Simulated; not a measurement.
# ZrPt2Cl6: what a guessed cell relaxes into, part 2 of 2

Where does this trial cell of ZrPt2Cl6 go when cell and atoms are let free?

DFT PBE, scalar-relativistic, plane waves, PAW.

### Step 5. Full relaxation

The end of the coarse run is made exact in the group found at a tolerance of 0.06 Å and reduced to its primitive cell.

The input, input.yaml:

```yaml
crystal:
  lattice:
    - [-3.7226646123, 3.7226646123, 3.8925670886]
    - [3.7226646123, -3.7226646123, 3.8925670886]
    - [3.7226646123, 3.7226646123, -3.8925670886]
  atoms:
    - { symbol: Zr, position: [0.0, 0.0, 0.0] }
    - { symbol: Pt, position: [0.75, 0.25, 0.5], spin: 0.92 }
    - { symbol: Pt, position: [0.25, 0.75, 0.5], spin: 0.92 }
    - { symbol: Cl, position: [0.7621495742, 0.7621495742, 0.5242991484] }
    - { symbol: Cl, position: [0.7621495742, 0.2378504258, 0.0] }
    - { symbol: Cl, position: [0.2378504258, 0.2378504258, 0.4757008516] }
    - { symbol: Cl, position: [0.2378504258, 0.7621495742, 0.0] }
    - { symbol: Cl, position: [0.6981786032, 0.6981786032, 0.0] }
    - { symbol: Cl, position: [0.3018213968, 0.3018213968, 0.0] }
basis:
  ecutwfc: 420
kpoints:
  mp_grid: { grid: [8, 8, 8] }
hamiltonian:
  xc: pbe
scf:
  occupations: { method: gaussian, width: 0.1 }
output:
  forces: true
  stress: true
  eigenvalues: true
  populations: true
  write_density: true
  write_potential: true
  elf: true
  volumetric_format: npy
magnetization:
  spin_polarized: true
relax:
  adjacent_minimum: "off"
  f_tol: 0.01
  max_steps: 80
  cell: { stress_tol: 0.05 }
```

The run is started by

```bash
dft run input.yaml --threads 1 --pin off --max-ram 2560MiB --backend cpu --events-out ev --progress --plain --runs-dir out
```

Standard output:

```text
Warning: RAYON_NUM_THREADS=1 ignored (pool sized by the plan → 1); use --threads N
Engine: dft, x86_64-unknown-linux-gnu
Pseudopotentials: kind: paw
Pseudopotential: Zr, paw, valence charge 12, recommended cutoff 420 eV (normal), Zr.paw
Pseudopotential: Pt, paw, valence charge 18, recommended cutoff 420 eV (normal), Pt.paw
Pseudopotential: Cl, paw, valence charge 7, recommended cutoff 420 eV (normal), Cl.paw
Functional definition: PBE
  parameter kappa = 0.804
  parameter beta = 0.06672455060314922
  exchange = pbe_x(kappa = kappa, mu = beta*pi^2/3)
  correlation = pbe_c(beta = beta)
Crystal: 9 atoms, lattice volume = 215.776 Å³
Basis set: ecut = 420 eV, 4189 PW (Γ), exchange–correlation on 90×90×90 points (8 copies of the dense FFT grid, shifted against one another)
Bands: 56, of which v1, the nominal top of the filled ones, is band 45 counted from 1 (44 counted from 0)
Symmetry: 16 space group operations
Space group: I4/mmm (ITA 139), of the structure as read, at distance tolerance 6.0e-5 Å
Magnetic group: BNS 139.531 (UNI 1191), of the structure as read, at distance tolerance 6.0e-5 Å
k-points: 59 of 512
Non-local potential: Zr, projectors of the file, l = 0: 3, l = 1: 2, l = 2: 2, l = 3: 2
Non-local potential: Pt, projectors of the file, l = 0: 3, l = 1: 2, l = 2: 2, l = 3: 1
Non-local potential: Cl, projectors of the file, l = 0: 2, l = 1: 2, l = 2: 2
PAW form: soft (Blöchl's): semilocal exchange-correlation on the pseudo side does not see the compensation charge
PAW one-centre angular grid: Zr, 590 points (default); XC on 64 Gauss nodes
PAW one-centre angular grid: Pt, 590 points (default); XC on 64 Gauss nodes
PAW one-centre angular grid: Cl, 110 points (default); XC on 64 Gauss nodes
Initial density: superposition of atomic densities (chi_scale 0.1, normalization cell, long waves kept (reshape's long-wave potential 0.03 eV rms))
Starting moments: Σ|m| = 1.84 μB on 2 of 9 sites
Initial wavefunctions: pseudopotential atomic-orbital guess
Functional: x = pbe(κ = 0.804, μ = 0.2195149727645171), c = pbe(β = 0.06672455060314922)
SCF iter   1: F=—  HF=-35713.706555 eV  |F-HF|=—  |Δ(HF+E_count)|=         —  Δρ=3.99e-2 (↑3.48e-2 ↓3.99e-2)  dr2=3.49e1  dr2_m=8.86e-2  M=2.005 μB ∫|m|=2.012 μB  β_m=0.30  ethr=3.10e-3  ⟨swp⟩=6.7  Hψ=25172  notcnv=0  defer=41
Mixer restart at iter 1: flushing history
preconditioner: auto → Kerker (q_TF=auto, 2.358 Å⁻¹)  [metal: Δε(μ)=0.003 eV  Ē_g=7.241 eV  σ=0.100 eV  W_gap=0.02  n_scr=50 (ndim 8)  ℏωp=20.5 eV  f_vac=0.000  D(μ)=8.43/eV (n_scr^D=70)]
spin=Collinear: Kerker preconditioning applied to the charge; magnetization (m = ρ↑ − ρ↓) channel mixes plain (no charge-response kernel on spin).
SCF iter   2: F=—  HF=-35709.947889 eV  |F-HF|=—  |Δ(HF+E_count)|=    3.76e0  Δρ=1.97e-2 (↑1.68e-2 ↓1.97e-2)  dr2=7.83e0  dr2_m=4.87e-2  M=2.005 μB ∫|m|=2.010 μB  β_m=0.41  ethr=3.10e-3  ⟨swp⟩=3.0  Hψ=11577  notcnv=0  defer=577
SCF iter   3: F=—  HF=-35708.693730 eV  |F-HF|=—  |Δ(HF+E_count)|=    1.25e0  Δρ=7.55e-3 (↑6.38e-3 ↓7.55e-3)  dr2=1.19e0  dr2_m=1.20e-2  M=2.015 μB ∫|m|=2.031 μB  β_m=0.56  ethr=3.10e-3  ⟨swp⟩=2.1  Hψ=10397  notcnv=0  defer=577
SCF iter   4: F=—  HF=-35708.474887 eV  |F-HF|=—  |Δ(HF+E_count)|=   2.19e-1  Δρ=2.81e-3 (↑2.50e-3 ↓2.81e-3)  dr2=1.02e-1  dr2_m=6.08e-4  M=2.039 μB ∫|m|=2.067 μB  β_m=0.72  ethr=1.32e-3  ⟨swp⟩=2.0  Hψ=10846  notcnv=0  defer=587
SCF iter   5: F=—  HF=-35708.462884 eV  |F-HF|=—  |Δ(HF+E_count)|=         —  Δρ=9.38e-4 (↑9.28e-4 ↓9.38e-4)  dr2=1.24e-2  dr2_m=4.02e-5  M=2.048 μB ∫|m|=2.079 μB  β_m=0.72  ethr=1.13e-4  ⟨swp⟩=2.3  Hψ=10025  notcnv=0  defer=587
Mixer restart at iter 5: flushing history
SCF iter   6: F=—  HF=-35708.464511 eV  |F-HF|=—  |Δ(HF+E_count)|=   1.63e-3  Δρ=5.52e-4 (↑5.29e-4 ↓5.52e-4)  dr2=6.53e-3  dr2_m=1.78e-5  M=2.047 μB ∫|m|=2.080 μB  β_m=0.86  ethr=1.38e-5  ⟨swp⟩=1.0  Hψ=6608  notcnv=0  defer=587
SCF iter   7: F=—  HF=-35708.465700 eV  |F-HF|=—  |Δ(HF+E_count)|=   1.19e-3  Δρ=2.28e-4 (↑2.09e-4 ↓2.28e-4)  dr2=9.65e-4  dr2_m=4.27e-6  M=2.047 μB ∫|m|=2.080 μB  β_m=0.93  ethr=7.26e-6  ⟨swp⟩=2.0  Hψ=8598  notcnv=0  defer=587
SCF iter   8: F=—  HF=-35708.465844 eV  |F-HF|=—  |Δ(HF+E_count)|=   1.44e-4  Δρ=6.55e-5 (↑4.86e-5 ↓6.55e-5)  dr2=6.47e-5  dr2_m=1.29e-6  M=2.047 μB ∫|m|=2.080 μB  β_m=0.96  ethr=1.07e-6  ⟨swp⟩=2.0  Hψ=9175  notcnv=0  defer=587
SCF iter   9: F=—  HF=-35708.465896 eV  |F-HF|=—  |Δ(HF+E_count)|=   5.22e-5  Δρ=2.32e-5 (↑2.13e-5 ↓2.32e-5)  dr2=1.00e-5  dr2_m=1.32e-7  M=2.047 μB ∫|m|=2.081 μB  β_m=0.98  ethr=7.19e-8  ⟨swp⟩=2.1  Hψ=8909  notcnv=0  defer=587
SCF iter  10: F=—  HF=-35708.465897 eV  |F-HF|=—  |Δ(HF+E_count)|=   8.21e-7  Δρ=8.96e-6 (↑6.18e-6 ↓8.96e-6)  dr2=9.21e-7  dr2_m=2.32e-8  M=2.048 μB ∫|m|=2.081 μB  β_m=0.99  ethr=1.11e-8  ⟨swp⟩=2.1  Hψ=9544  notcnv=0  defer=587
SCF iter  11: F=—  HF=-35708.465897 eV  |F-HF|=—  |Δ(HF+E_count)|=   2.42e-9  Δρ=3.49e-6 (↑2.25e-6 ↓3.49e-6)  dr2=6.67e-8  dr2_m=4.73e-9  M=2.048 μB ∫|m|=2.081 μB  β_m=1.00  ethr=1.02e-9  ⟨swp⟩=2.1  Hψ=10026  notcnv=0  defer=587
SCF iter  12: F=-35708.465897 eV  HF=-35708.465897 eV  |F-HF|=3.73e-9  |Δ(HF+E_count)|=   2.16e-8  Δρ=1.26e-6 (↑1.03e-6 ↓1.26e-6)  dr2=1.74e-8  dr2_m=2.62e-10  M=2.048 μB ∫|m|=2.081 μB  ethr=7.42e-11  ⟨swp⟩=12.0  Hψ=44843  notcnv=0
SCF 1 converged in 12 iterations: F = -35708.465897 eV  dr2 = 1.74e-8
relax step   1: F+E_penalty+E_count = -35708.46589728 eV  Δ(F+E_penalty+E_count) = +0.000e0 eV  max|allowed force component| = 2.917e-2 eV/Å  Δτ_max = 0.0000 Å  P = -0.058 GPa  Ω = 215.776 Å³  (12 SCF iters, dr2 threshold 1.00e-7 eV, accepted)
[... 16 lines left out ...]
relax step   2: F+E_penalty+E_count = -35708.46651191 eV  Δ(F+E_penalty+E_count) = -6.146e-4 eV  max|allowed force component| = 2.515e-2 eV/Å  Δτ_max = 0.0081 Å  P = -0.000 GPa  Ω = 215.587 Å³  energy of the carried Pulay correction = +1.966e-5 eV  (7 SCF iters, dr2 threshold 5.32e-8 eV, accepted)
[... 11 lines left out ...]
relax step   3: F+E_penalty+E_count = -35708.46664168 eV  Δ(F+E_penalty+E_count) = -1.298e-4 eV  max|allowed force component| = 6.007e-3 eV/Å  Δτ_max = 0.0024 Å  P = +0.015 GPa  Ω = 215.294 Å³  energy of the carried Pulay correction = +5.021e-5 eV  (6 SCF iters, dr2 threshold 3.95e-8 eV, accepted)
[... 13 lines left out ...]
relax step   4: F+E_penalty+E_count = -35708.46666591 eV  Δ(F+E_penalty+E_count) = -2.423e-5 eV  max|allowed force component| = 4.855e-3 eV/Å  Δτ_max = 0.0010 Å  P = +0.012 GPa  Ω = 215.419 Å³  energy of the carried Pulay correction = +3.715e-5 eV  (7 SCF iters, dr2 threshold 7.83e-9 eV, accepted)
[... 13 lines left out ...]
relax step   5: F+E_penalty+E_count = -35708.46663669 eV  Δ(F+E_penalty+E_count) = +2.923e-5 eV  max|allowed force component| = 4.834e-3 eV/Å  Δτ_max = 0.0000 Å  P = +0.012 GPa  Ω = 215.419 Å³  stress off target by 2.30e-2 GPa  SCF on the basis re-selected at this cell (its energy is not comparable with the rows above)  (7 SCF iters)
basis re-selected at this cell: Δ(F+E_penalty+E_count) = +2.923e-5 eV, ΔP = +0.000 GPa vs the last step (what re-selecting the basis moved, of the pressure what is left beyond the Pulay correction that the steps carried, after the strain that the cell walked since its last selection, with what the two solves' SCF thresholds leave and, on support functions, any second-order correction that the steps lacked; it is no measure of the basis error at this ecutwfc). This SCF's stress stands 2.30e-2 GPa from its target on what of the cell is left free (relax.cell.stress_tol is 5.00e-2 GPa) and its largest allowed force component is 4.83e-3 eV/Å (relax.f_tol is 1.00e-2 eV/Å): within both
an SCF from antiferromagnetic starting moments (0.00, -0.92, 0.92, 0.00, 0.00, 0.00, 0.00, 0.00, 0.00 Bohr magnetons, atom by atom) was not made, so that it is not known whether that order lies lower: the deck asks for what bars it, or types moments that do (magnetization.spin_polarized, in the input reference, names some of the keys), or the run goes by scf.lower_state_search: light, the default, which as a rule tries one only behind a close that has lost an order of both signs, or on which an open d or half-filled 4f shell of a PAW file has lost a moment that was set nearer to Hund's than to what is left; or, under a Hubbard U, one that names an f shell that the input leaves bare beside given moments, or a larger moment for a shell of low spin that is given one. standard, with a start from the atoms, tries one behind each close (in a relaxation, ahead of its steps or at their end). To set out from that order, type those moments (crystal.atoms[].spin; where shells were raised to Hund's moment, beside crystal.symmetry.detect: false) under scf.lower_state_search: light. The bands of the close that named these starting moments, or of the one ahead of a search that led to it (under cold or Methfessel-Paxton smearing those of the Gaussian ahead of it) read a cost of +9.92 meV for the turn to them, carried on from a small turn (+9.92 by the pairs of d shells alone)
SCF converged after 7 iterations
Magnetization: 2.0470 μB (46.0235 up, 43.9765 down)
Absolute magnetization: 2.0800 μB (∫|ρ↑−ρ↓|, with the PAW one-centre terms)
Spin contamination: 0.0053 ħ² per cell (⟨S²⟩ above its minimum at these occupations)
Per-site moments (μB) at R_I (Å): [(-0.0014488514735228634, 0.9692573071220814), (0.8388307883157436, 1.3508007278354632), (0.8388307883157434, 1.3508007278354632), (0.07165177411177523, 1.0324239982537815), (0.0716517741117751, 1.0324239982537817), (0.0716517741117753, 1.0324239982537817), (0.07165177411177512, 1.0324239982537817), (0.00620428771727279, 0.9692573071220817), (0.006204287717272728, 0.9692573071220814)]
Free energy (F): -35708.466637 eV
Harris-Foulkes:  -35708.466637 eV  (|F-HF|=7.28e-12)
Internal energy: -35708.425004 eV  (E = F + TS)
E sigma→0 (E₀):  -35708.445820 eV
Entropy (-TS):   -0.041633 eV (-4.626 meV/atom)
Fermi energy:    5.924309 eV
--- Per-component energies (eV) ---
  E_band       = -1001.285616
  E_kinetic    = 2569.578316
  E_local      = -7418.668871  (includes V_loc(G=0)·N_el)
  E_nonlocal   = 659.024507
  E_hartree    = 2669.181041
  E_xc         = -1316.525767
  E_vxc        = -1512.703611  (∫ρ·V_xc dr)
  E_paw        = -25818.129729  (= ΣΔE_a)
  E_vpaw       = -636.878786  (= ΣTr[D̂ρ^β])
  E_aug_tail   = 0.000982  (compensation charges beyond the density's cutoff)
  E_ewald      = -7052.885483
  E_smearing   = -0.041633  (= −TS)
  E_closure    = -0.000000  (closes the sum)
  Σ components = -35708.466637   (vs F -35708.466637, Δ=0.00e0)
--- Forces (eV/Å), atoms counted from 1 ---
  atom   1  Zr     0.00000000     0.00000000     0.00000000
  atom   2  Pt     0.00000000     0.00000000     0.00000000
  atom   3  Pt     0.00000000     0.00000000     0.00000000
  atom   4  Cl    -0.00030067    -0.00030067     0.00000000
  atom   5  Cl     0.00030067    -0.00030067    -0.00000000
  atom   6  Cl     0.00030067     0.00030067     0.00000000
  atom   7  Cl    -0.00030067     0.00030067    -0.00000000
  atom   8  Cl     0.00000000     0.00000000    -0.00483413
  atom   9  Cl     0.00000000    -0.00000000     0.00483413
  max |Σ_I F_I| component: 1.04e-17 eV/Å
--- Stress (GPa, compression-positive) ---
        0.006734       0.000000      -0.000000
        0.000000       0.006734      -0.000000
        0.000000       0.000000       0.023015
  P = ⅓ Tr σ = 0.0122 GPa (0.122 kbar)
--- Band table (eV; the first three rows and the last of 118) ---
  k-point 0 ↑: bands = ["-90.5463", "-90.5463", "-44.9252", "-44.9252", "-44.9250", "-44.9250", "-44.8692", "-44.8665", "-43.0732", "-21.1624", "-21.1624", "-21.1277", "-9.1460", "-8.5815", "-8.4324", "-8.4324", "-7.9594", "-7.5635", "1.0775", "1.8310", "1.8310", "1.9383", "1.9629", "1.9629", "2.4665", "2.7839", "3.3049", "3.4654", "3.4654", "4.0715", "4.1191", "4.4987", "4.7550", "4.7793", "4.7793", "4.7832", "4.8838", "4.8838", "4.9481", "5.0364", "5.1079", "5.1079", "5.1182", "5.1182", "5.1654", "5.1679", "5.5753", "6.4290", "8.2781", "8.6882", "8.6882", "11.0659", "11.8813", "12.8880", "13.9336", "13.9336"]
[... 3 lines left out ...]
--- Relaxed structure (4 steps of the walk, 4 accepted, 1 SCFs on fresh bases) ---
  F+E_penalty+E_count = -35708.46663669 eV   max|allowed force component| = 4.834e-3 eV/Å   (the final SCF, on the basis selected at the relaxed cell)
  cell:  # Å, volume = 215.4193 Å³
    - [-3.7117964693828975, 3.7117964693828975, 3.9089148968795366]
    - [3.7117964693828975, -3.7117964693828975, 3.9089148968795366]
    - [3.7117964693828975, 3.7117964693828975, -3.9089148968795366]
  atoms:
    - { symbol: Zr, position: [2.4578631927382163e-20, 5.774803976157441e-20, -1.0517129313280272e-20] }
    - { symbol: Pt, position: [0.75, 0.25000000000000006, 0.5] }
    - { symbol: Pt, position: [0.25000000000000006, 0.75, 0.5] }
    - { symbol: Cl, position: [0.7616006921007914, 0.7616006921007914, 0.5232013842015829] }
    - { symbol: Cl, position: [0.7616006921007914, 0.23839930789920855, 0.0] }
    - { symbol: Cl, position: [0.23839930789920857, 0.23839930789920857, 0.47679861579841715] }
    - { symbol: Cl, position: [0.23839930789920855, 0.7616006921007914, 0.0] }
    - { symbol: Cl, position: [0.6994415655086169, 0.6994415655086169, -1.0517129313281146e-20] }
    - { symbol: Cl, position: [0.300558434491383, 0.300558434491383, -1.051712931328055e-20] }
--- Löwdin populations: 9 sites ---
  site symbol       q [e]    m [muB]
     0     Zr     10.9956    -0.0054
     1     Pt     17.5458     0.8469
     2     Pt     17.5458     0.8469
     3     Cl      7.2676     0.0856
     4     Cl      7.2676     0.0856
     5     Cl      7.2676     0.0856
     6     Cl      7.2676     0.0856
     7     Cl      7.2730     0.0085
     8     Cl      7.2730     0.0085
  spilling = 0.003296 (of n_electrons = 90.000000)
```

Run time: 2.2 min. Hardware: 1 thread of AMD EPYC 9R45 (Zen 5), shared host; peak memory 1.2 GiB.

The steps of the relaxation:

| step | E - E(step 1) (eV/cell) | largest force component (eV/Å) | pressure (GPa) | volume (Å³) |
| --- | --- | --- | --- | --- |
| 1 | 0.0000 | 0.0292 | -0.06 | 215.78 |
| 2 | -0.0006 | 0.0251 | 0.00 | 215.59 |
| 3 | -0.0007 | 0.0060 | 0.02 | 215.29 |
| 4 | -0.0008 | 0.0049 | 0.01 | 215.42 |
| 5 | -0.0007 | 0.0048 | 0.01 | 215.42 |

Step 1 is the start. Step 5 repeats the geometry before it on a plane-wave basis chosen anew for that cell, so its energy need not be comparable with the rows above.

Lengths and angles in the start's conventional setting:

|  | before | after | change |
| --- | --- | --- | --- |
| a (Å) | 7.445 | 7.424 | -0.3 % |
| b (Å) | 7.445 | 7.424 | -0.3 % |
| c (Å) | 7.785 | 7.818 | +0.4 % |
| volume (Å³/atom) | 23.98 | 23.94 | -0.2 % |
| shortest distance (Å) | 2.350 | 2.350 | 0.0 % |
| space group (0.01 Å) | I4/mmm | I4/mmm | same |

Forces and stress were held to the start's 16 operations: a distortion of lower symmetry was not tested.

Per atom:

| atom | moment in the atom's sphere (μB) | Löwdin electrons |
| --- | --- | --- |
| Zr1 | 0.00 | 11.00 |
| Pt2 | 0.84 | 17.55 |
| Pt3 | 0.84 | 17.55 |
| Cl4 | 0.07 | 7.27 |
| Cl5 | 0.07 | 7.27 |
| Cl6 | 0.07 | 7.27 |
| Cl7 | 0.07 | 7.27 |
| Cl8 | 0.01 | 7.27 |
| Cl9 | 0.01 | 7.27 |

The Löwdin counts miss 0.30 of the 90 electrons, which the atomic orbitals do not span, so they are no charges.

Axes a, b and c in the maps are those of this run's conventional cell (a, b, c = 7.424, 7.424, 7.818 Å).

Density in a lattice plane of the grid's cell (edges 7.42 and 7.82 Å, at 0.000 of the third edge), which holds Zr and Pt and Cl.

Ten even steps from ' ' (-0.26 e/Å³) to '@' (11.47 e/Å³):
```
----..                                  ..--
....                                      ..
                    ..::..                  
....              ::++##++::              ..
......            --%%@@%%--            ....
  ....            ::++##++::            ....
......              ..::..              ....
..                                          
                                            
                                            
                                            
..                                          
......              ..::..              ....
  ....            ::++##++::            ....
......            --%%@@%%--            ....
....              ::++##++::              ..
                    ..::..                  
....                                      ..
----..                                  ..--
::--::                                  ::--
```
Columns run along the first of these edges and rows up along the second, over one cell in 22 and 20 even steps from the bottom left corner. Atoms in the plane (fractional): Zr at (0.00, 0.00), Pt at (0.50, 0.75), Pt at (0.50, 0.25), Cl at (0.00, 0.70), Cl at (0.00, 0.30).

ELF in the same plane.

Ten even steps from ' ' (0.00) to '@' (0.89):
```
##%%##..            ......            ..##%%
##**::          ..::::--::::..          ::**
------..      ..::--++**++--::..      ..----
@@@@%%##::    ::--**######**--::    ::##%%@@
##%%@@%%==    ::==##########==::    ==%%@@%%
::**@@@@++    ::--**######**--::    ++@@@@**
%%@@@@%%==    ..::--++**++--::..    ==%%@@@@
@@@@@@**..      ..::------::..      ..**@@@@
****--..            ......            ..--**
                                            
****--..            ......            ..--**
@@@@@@**..      ..::------::..      ..**@@@@
%%@@@@%%==    ..::--++**++--::..    ==%%@@@@
::**@@@@++    ::--**######**--::    ++@@@@**
##%%@@%%==    ::==##########==::    ==%%@@%%
@@@@%%##::    ::--**######**--::    ::##%%@@
------..      ..::--++**++--::..      ..----
##**::          ..::::--::::..          ::**
##%%##..            ......            ..##%%
  ++%%--                              --%%++
```
Columns run along the first of these edges and rows up along the second, over one cell in 22 and 20 even steps from the bottom left corner. Atoms in the plane (fractional): Zr at (0.00, 0.00), Pt at (0.50, 0.75), Pt at (0.50, 0.25), Cl at (0.00, 0.70), Cl at (0.00, 0.30).

Both are smooth fields of the valence electrons: close to the nuclei they are not physical.

Spin density (up less down) in a lattice plane of the grid's cell (edges 7.42 and 7.82 Å, at 0.000 of the third edge), which holds Zr and Pt and Cl.

Ten even steps from '0' (0.00 e/Å³) to '9' (0.28 e/Å³):
```
0000000000000000000000
0000000000000000000000
0000000001202100000000
0000000004828400000000
0000000000594000000000
0000000004828400000000
0000000002202200000000
0000000000000000000000
0000000000000000000000
0000000000000000000000
0000000000000000000000
0000000000000000000000
0000000002202200000000
0000000004828400000000
0000000000495000000000
0000000004828400000000
0000000001202100000000
0000000000000000000000
0000000000000000000000
0000000000000000000000
```
Columns run along the first of these edges and rows up along the second, over one cell in 22 and 20 even steps from the bottom left corner. Atoms in the plane (fractional): Zr at (0.00, 0.00), Pt at (0.50, 0.75), Pt at (0.50, 0.25), Cl at (0.00, 0.70), Cl at (0.00, 0.30).

Maxima of ELF outside the ion cores: 0.89 in the shell around Cl, 0.7 Å from Cl.

### Step 6. What came out

What follows sums up all 2 parts. Changes of volume or cell count from the first structure of part 1.

```
                                                              quantity                                                                      value
                                symmetry at the end (tolerance 0.05 Å)                                               space group I4/mmm (No. 139)
                                                     conventional cell  a = 7.424 Å, b = 7.424 Å, c = 7.818 Å, α = 90.00°, β = 90.00°, γ = 90.00°
                                                                volume                                                              23.94 Å³/atom
energy over the elements (uncorrected; H, N, O, F and Cl as molecules)                                                              -0.21 eV/atom
                                                       gap on the mesh                                                               none (metal)
                                                          total moment                                                               2.05 μB/cell
```

**Reading.** The space group I4/mmm (No. 139) is kept, and the volume per atom grows by 2.2 % from the first guess. It lies below the elements, which doesn't yet make it stable: competing phases were not computed in this session. No finished test with a distortion of lower symmetry is shown, so the end may be a saddle point. The runs treat Pt without spin-orbit coupling. Other magnetic orders were not searched.
